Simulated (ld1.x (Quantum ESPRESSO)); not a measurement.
# A PAW potential for cadmium, from input to tests

Do these settings give a usable potential? It is generated, then checked for transferability, scattering, ghosts and hardness.

The numbers are computed with ld1.x (Quantum ESPRESSO) 7.5 (PBE, scalar-relativistic, spin-unpolarised reference atom).

### Step 1. Settings

Typed settings, in words:

```json
{"element": "cadmium (Cd, Z = 48)", "type": "PAW", "frozen core": "[Ar] 3d10", "valence charge": "20", "reference configuration": "4s2 4p6 4d10 5s1 5p0 (charge +1)", "partial waves": "4s (bound): rcut 1.15, rcutus 1.55 bohr; 5s (bound): rcut 1.15, rcutus 1.55 bohr; 4p (bound): rcut 1.60, rcutus 1.95 bohr; 5p (bound, empty): rcut 1.60, rcutus 1.95 bohr; 4d (bound): rcut 1.35, rcutus 1.55 bohr; 4d channel at 2.2 Ry: rcut 1.35, rcutus 1.55 bohr", "local potential": "all-electron potential smoothed inside 1.60 bohr (lloc = -2)", "core correction": "not asked for", "augmentation charge": "GAUSS, radius 0.95 bohr"}
```

### Step 2. The generation run

The input, Cd.in:

```
 &input
   title='Cd', zed=48., rel=1, dft='PBE', iswitch=3,
   config='[Kr] 4d10 5s1 5p0',
   nld=3, rlderiv=2.15, eminld=-10.0, emaxld=5.0, deld=0.04
 /
 &inputp
   pseudotype=3, lpaw=.true., tm=.true., lloc=-2, rcloc=1.60,
   nlcc=.false.,
   which_augfun='GAUSS', rmatch_augfun=0.95,
   file_pseudopw='Cd.UPF', file_wfcaegen='ae.wfc', file_wfcncgen='nc.wfc', file_beta='beta', file_chi='chi', file_wfcusgen='us.wfc'
 /
6
4S  1  0   2.00   0.00  1.15  1.55  0.0
5S  2  0   1.00   0.00  1.15  1.55  0.0
4P  2  1   6.00   0.00  1.60  1.95  0.0
5P  3  1   0.00   0.00  1.60  1.95  0.0
4D  3  2  10.00   0.00  1.35  1.55  0.0
4D  3  2   0.00   2.20  1.35  1.55  0.0
 &test
   configts(1)='4s2 4p6 4d10 5s1 5p0'
 /
```

On the command line:

```
ld1.x < Cd.in > Cd.out
```

The output, Cd.out (without the banner and most projector matrices):

```text
     Program LD1 v.7.5
     --------------------------- All-electron run ----------------------------

     Cd
     scalar relativistic calculation

     atomic number is 48.00
     dft =PBE   lsd =0 sic =0 latt =0  beta=0.20 tr2=1.0E-14
     Exchange-correlation= PBE
                           (   1   4   3   4   0   0   0)
     mesh =1239 r(mesh) =  99.86297 a.u. xmin = -7.00 dx = 0.01250
     1 Ry =  13.60569312 eV, c = 137.03599908

     n l     nl                  e(Ry)          e(Ha)          e(eV)
     1 0     1S 1( 2.00)     -1950.2585      -975.1292    -26534.6180
     2 0     2S 1( 2.00)      -290.0848      -145.0424     -3946.8042
     2 1     2P 1( 6.00)      -260.3516      -130.1758     -3542.2635
     3 0     3S 1( 2.00)       -54.5908       -27.2954      -742.7459
     3 1     3P 1( 6.00)       -44.8376       -22.4188      -610.0466
     4 0     4S 1( 2.00)        -8.4343        -4.2171      -114.7540
     4 1     4P 1( 6.00)        -5.5727        -2.7863       -75.8198
     3 2     3D 1(10.00)       -29.5763       -14.7882      -402.4063
     4 2     4D 1(10.00)        -1.5075        -0.7537       -20.5100
     5 0     5S 1( 1.00)        -0.9597        -0.4799       -13.0579
     5 1     5P 1( 0.00)        -0.5420        -0.2710        -7.3746

     final scf error:  2.3E-15 reached in  28 iterations

     Etot =  -11188.632128 Ry,   -5594.316064 Ha, -152229.095197 eV

     Ekin =   11642.799731 Ry,    5821.399866 Ha,  158408.360233 eV
     Encl =  -27022.639846 Ry,  -13511.319923 Ha, -367661.745121 eV
     Eh   =    4499.395803 Ry,    2249.697901 Ha,   61217.398530 eV
     Exc  =    -308.187815 Ry,    -154.093908 Ha,   -4193.108839 eV

     normalization and overlap integrals

     s(1S/1S) =  1.000000  <r> =   0.0304  <r2> =    0.0012  r(max) =   0.0196
     s(2S/2S) =  1.000000  <r> =   0.1317  <r2> =    0.0204  r(max) =   0.1112
     s(2P/2P) =  1.000000  <r> =   0.1149  <r2> =    0.0161  r(max) =   0.0888
     s(3S/3S) =  1.000000  <r> =   0.3583  <r2> =    0.1468  r(max) =   0.3259
     s(3P/3P) =  1.000000  <r> =   0.3571  <r2> =    0.1480  r(max) =   0.3178
     s(4S/4S) =  1.000000  <r> =   0.8794  <r2> =    0.8761  r(max) =   0.7916
     s(4P/4P) =  1.000000  <r> =   0.9603  <r2> =    1.0567  r(max) =   0.8427
     s(3D/3D) =  1.000000  <r> =   0.3347  <r2> =    0.1333  r(max) =   0.2668
     s(4D/4D) =  1.000000  <r> =   1.2720  <r2> =    1.9586  r(max) =   0.9790
     s(5S/5S) =  1.000000  <r> =   2.6503  <r2> =    8.0032  r(max) =   2.2340
     s(5P/5P) =  1.000000  <r> =   3.4559  <r2> =   13.7146  r(max) =   2.8329

     ------------------------ End of All-electron run ------------------------

     --------------------- Generating PAW atomic setup --------------------

      Generating local potential from pseudized AE potential:
      Matching radius rcloc =   1.6000
      Enforcing V''(0)=0 (lloc=-2)

      Local pseudo, rcloc= 1.614 Estimated cut-off energy=    12.45 Ry

      Computing core charge for PAW:

       r > 0.57 : true rho core
       r < 0.57 : rho core = a sin(br)/r    a=  48.86  b=   4.73

      Integrated core pseudo-charge :   7.51
      Wfc-us  4S rcutus= 1.535  Estimated cut-off energy=    23.86 Ry
      Wfc-us  5S rcutus= 1.535  Estimated cut-off energy=    48.55 Ry
      Wfc-us  4P rcutus= 1.972  Estimated cut-off energy=    22.96 Ry
      Wfc-us  5P rcutus= 1.972  Estimated cut-off energy=    17.60 Ry
      Wfc-us  4D rcutus= 1.535  Estimated cut-off energy=    49.36 Ry
      Wfc-us  4D rcutus= 1.535  Estimated cut-off energy=    83.82 Ry

     Required augmentation: GAUSS   radius:    0.950000
     Message from routine us2paw:
     GAUSS augmentation functions are ususally harder than BESSEL; use BESSEL instead unless you have discontinuity in local potential

     Estimated PAW energy = -605.428333 Ryd

     The PAW screened D coefficients
    -2.10204     0.68334     0.00000     0.00000     0.00000     0.00000
     0.68334    -0.10172     0.00000     0.00000     0.00000     0.00000
     0.00000     0.00000    -4.77857    -0.60842     0.00000     0.00000
     0.00000     0.00000    -0.60842     0.11122     0.00000     0.00000
     0.00000     0.00000     0.00000     0.00000    -2.57466    -2.17699
     0.00000     0.00000     0.00000     0.00000    -2.17699    -3.16859

     The PAW descreened D coefficients (US)
    -3.24176    -2.52199     0.00000     0.00000     0.00000     0.00000
    -2.52199    -2.39291     0.00000     0.00000     0.00000     0.00000
     0.00000     0.00000     6.53333     2.26080     0.00000     0.00000
     0.00000     0.00000     2.26080     0.37384     0.00000     0.00000
     0.00000     0.00000     0.00000     0.00000     0.36626    -1.46990
     0.00000     0.00000     0.00000     0.00000    -1.46990    -4.03711

     ------------------- End of pseudopotential generation -------------------

     [... the all-electron block is printed once more ...]


     Computing logarithmic derivative in   2.13842
     Computing logarithmic derivative in   2.13842
     Computing the partial wave expansion
     R is outside the sphere for l=    0 j= 0.00
     R is outside the sphere for l=    0 j= 0.00
     R is outside the sphere for l=    1 j= 0.00
     R is outside the sphere for l=    1 j= 0.00
     R is outside the sphere for l=    2 j= 0.00
     R is outside the sphere for l=    2 j= 0.00

     ---------------------- Testing the pseudopotential ----------------------

     Cd
     scalar relativistic calculation

     atomic number is 48.00   valence charge is 20.00
     dft = SLA  PW   PBX  PBC   lsd =0 sic =0 latt =0  beta=0.20 tr2=1.0E-14
     mesh =1239 r(mesh) =  99.86297 xmin = -7.00 dx = 0.01250

     n l     nl             e AE (Ry)        e PS (Ry)    De AE-PS (Ry)
     1 0     4S   1( 2.00)       -8.43427       -8.43423       -0.00004
     2 1     4P   1( 6.00)       -5.57265       -5.57261       -0.00004
     3 2     4D   1(10.00)       -1.50745       -1.50744       -0.00002
     2 0     5S   1( 1.00)       -0.95974       -0.95973       -0.00001
     3 1     5P   1( 0.00)       -0.54202       -0.54201       -0.00001

     eps = 1.3E-16  iter =  6

     Etot =  -11188.632128 Ry,   -5594.316064 Ha, -152229.095197 eV
     Etotps =  -605.428369 Ry,    -302.714185 Ha,   -8237.272599 eV

     Ekin =     443.871095 Ry,     221.935548 Ha,    6039.173909 eV
     Encl =   -1019.765899 Ry,    -509.882950 Ha,  -13874.621884 eV
     Ehrt =     278.654374 Ry,     139.327187 Ha,    3791.285898 eV
     Ecxc =    -308.187939 Ry,    -154.093969 Ha,   -4193.110521 eV

     ---------------------- End of pseudopotential test ----------------------
```

It took 2.6 s on 1 thread of Neoverse-N1, shared host. This counts the later configuration tests of the new file too.

Partial waves on a coarse radial grid (AE all-electron, PS pseudo):

```
r (bohr)    4s AE   4s PS    5s AE    5s PS
   0.098   0.4401  0.3071   0.1320   0.2505
   0.195  -0.3986  0.5930  -0.1232   0.4707
   0.292  -0.6782  0.8446  -0.1974   0.6401
   0.390  -0.2301  1.0506  -0.0465   0.7437
   0.488   0.3943  1.1987   0.1468   0.7731
   0.585   0.8790  1.2839   0.2774   0.7328
   0.682   1.1551  1.3089   0.3230   0.6352
   0.780   1.2487  1.2782   0.2944   0.4957
   0.878   1.2140  1.2008   0.2144   0.3345
   0.975   1.1071  1.0901   0.1069   0.1710
   1.072   0.9678  0.9588  -0.0115   0.0167
   1.170   0.8200  0.8180  -0.1306  -0.1221
   1.268   0.6799  0.6807  -0.2420  -0.2412
   1.365   0.5559  0.5567  -0.3407  -0.3413
   1.463   0.4482  0.4483  -0.4270  -0.4271
   1.560   0.3588  0.3588  -0.4989  -0.4989
   1.658   0.2845  0.2845  -0.5582  -0.5582
   1.755   0.2248  0.2248  -0.6046  -0.6046
   1.852   0.1767  0.1767  -0.6401  -0.6401
   1.950   0.1381  0.1381  -0.6657  -0.6657
   2.047   0.1078  0.1078  -0.6825  -0.6825
   2.145   0.0837  0.0837  -0.6916  -0.6916
   2.242   0.0651  0.0651  -0.6941  -0.6941
   2.340   0.0503  0.0503  -0.6911  -0.6911
   2.438   0.0388  0.0388  -0.6833  -0.6833
   2.535   0.0300  0.0300  -0.6717  -0.6717
```

(Continued in part 2 of 2.)
